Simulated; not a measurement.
A first try at energies of removing a hydrogen of H4O3Si, SMILES O[SiH](O)O, using the program's Python interface.

Script `bde_h4o3si.py`:
```python
import dft as az


def total_energy(molecule, charge=0, unpaired=0):
    calc = (
        molecule
        .basis(gaussian="pcseg-2")
        .functional("r2scan")
    )
    if charge:
        calc = calc.charge(charge)
    if unpaired:
        calc = calc.spin("collinear", total=unpaired)
    return calc.run().report["free_energy_ev"]

def without(molecule, index):
    rest = az.Crystal.molecule()
    for i, site in enumerate(molecule.cartesian_sites):
        if i != index:
            rest = rest.atom(site.symbol, site.position_ang)
    return rest


def main() -> None:
    mol = (
        az.Crystal.molecule()
        .atom("O", (0.4442, 1.4198, -0.2921))
        .atom("Si", (-0.1743, 0.0475, 0.3146))
        .atom("O", (1.0647, -0.981, 0.4747))
        .atom("O", (-1.1506, -0.5912, -0.769))
        .atom("H", (-0.1664, 1.8303, -1.0167))
        .atom("H", (-0.8321, 0.2957, 1.6084))
        .atom("H", (1.9862, -0.5365, 0.5133))
        .atom("H", (-1.0796, -1.5416, -0.8891))
    )

    whole = total_energy(mol, 0)
    hydrogen = total_energy(az.Crystal.molecule().atom("H", (0, 0, 0)), 0, 1)
    print(f"E(molecule) = {whole:.5f} eV, E(H) = {hydrogen:.5f} eV")
    for index in [7, 5]:
        radical = total_energy(without(mol, index), 0, 1)
        print(f"H{index}: homolysis {23.060548 * (radical + hydrogen - whole):.1f} kcal/mol")


if __name__ == "__main__":
    main()
```

Running `python bde_h4o3si.py` prints:
```text
Traceback (most recent call last):
  File "bde_h4o3si.py", line 46, in <module>
    main()
    ~~~~^^
  File "bde_h4o3si.py", line 37, in main
    whole = total_energy(mol, 0)
  File "bde_h4o3si.py", line 7, in total_energy
    .basis(gaussian="pcseg-2")
     ^^^^^
AttributeError: 'Crystal' object has no attribute 'basis'
```

Find the fault and give the corrected script.

The fault: settings are called on the crystal, without .calculation(). The change:

`bde_h4o3si.py`:
```python
import dft as az


def total_energy(molecule, charge=0, unpaired=0):
    calc = (
        molecule.calculation()
        .basis(gaussian="pcseg-2")
        .functional("r2scan")
    )
    if charge:
        calc = calc.charge(charge)
    if unpaired:
        calc = calc.spin("collinear", total=unpaired)
    return calc.run().report["free_energy_ev"]

def without(molecule, index):
    rest = az.Crystal.molecule()
    for i, site in enumerate(molecule.cartesian_sites):
        if i != index:
            rest = rest.atom(site.symbol, site.position_ang)
    return rest


def main() -> None:
    mol = (
        az.Crystal.molecule()
        .atom("O", (0.4442, 1.4198, -0.2921))
        .atom("Si", (-0.1743, 0.0475, 0.3146))
        .atom("O", (1.0647, -0.981, 0.4747))
        .atom("O", (-1.1506, -0.5912, -0.769))
        .atom("H", (-0.1664, 1.8303, -1.0167))
        .atom("H", (-0.8321, 0.2957, 1.6084))
        .atom("H", (1.9862, -0.5365, 0.5133))
        .atom("H", (-1.0796, -1.5416, -0.8891))
    )

    whole = total_energy(mol, 0)
    hydrogen = total_energy(az.Crystal.molecule().atom("H", (0, 0, 0)), 0, 1)
    print(f"E(molecule) = {whole:.5f} eV, E(H) = {hydrogen:.5f} eV")
    for index in [7, 5]:
        radical = total_energy(without(mol, index), 0, 1)
        print(f"H{index}: homolysis {23.060548 * (radical + hydrogen - whole):.1f} kcal/mol")


if __name__ == "__main__":
    main()
```

After the fix:

```console
$ python bde_h4o3si.py
E(molecule) = -14087.36929 eV, E(H) = -13.60816 eV
H7: homolysis 125.3 kcal/mol
H5: homolysis 96.9 kcal/mol
```

Total energies depend on the basis set; only differences at equal settings carry meaning. The geometry is a force-field or estimated start, not a minimum of this method, and the basis set is short of its limit. All parts are taken at fixed geometry, without zero-point energy. Run time: 71 s on 1 thread of Arm Neoverse V1, with other jobs on the host, peak memory 0.45 GiB.
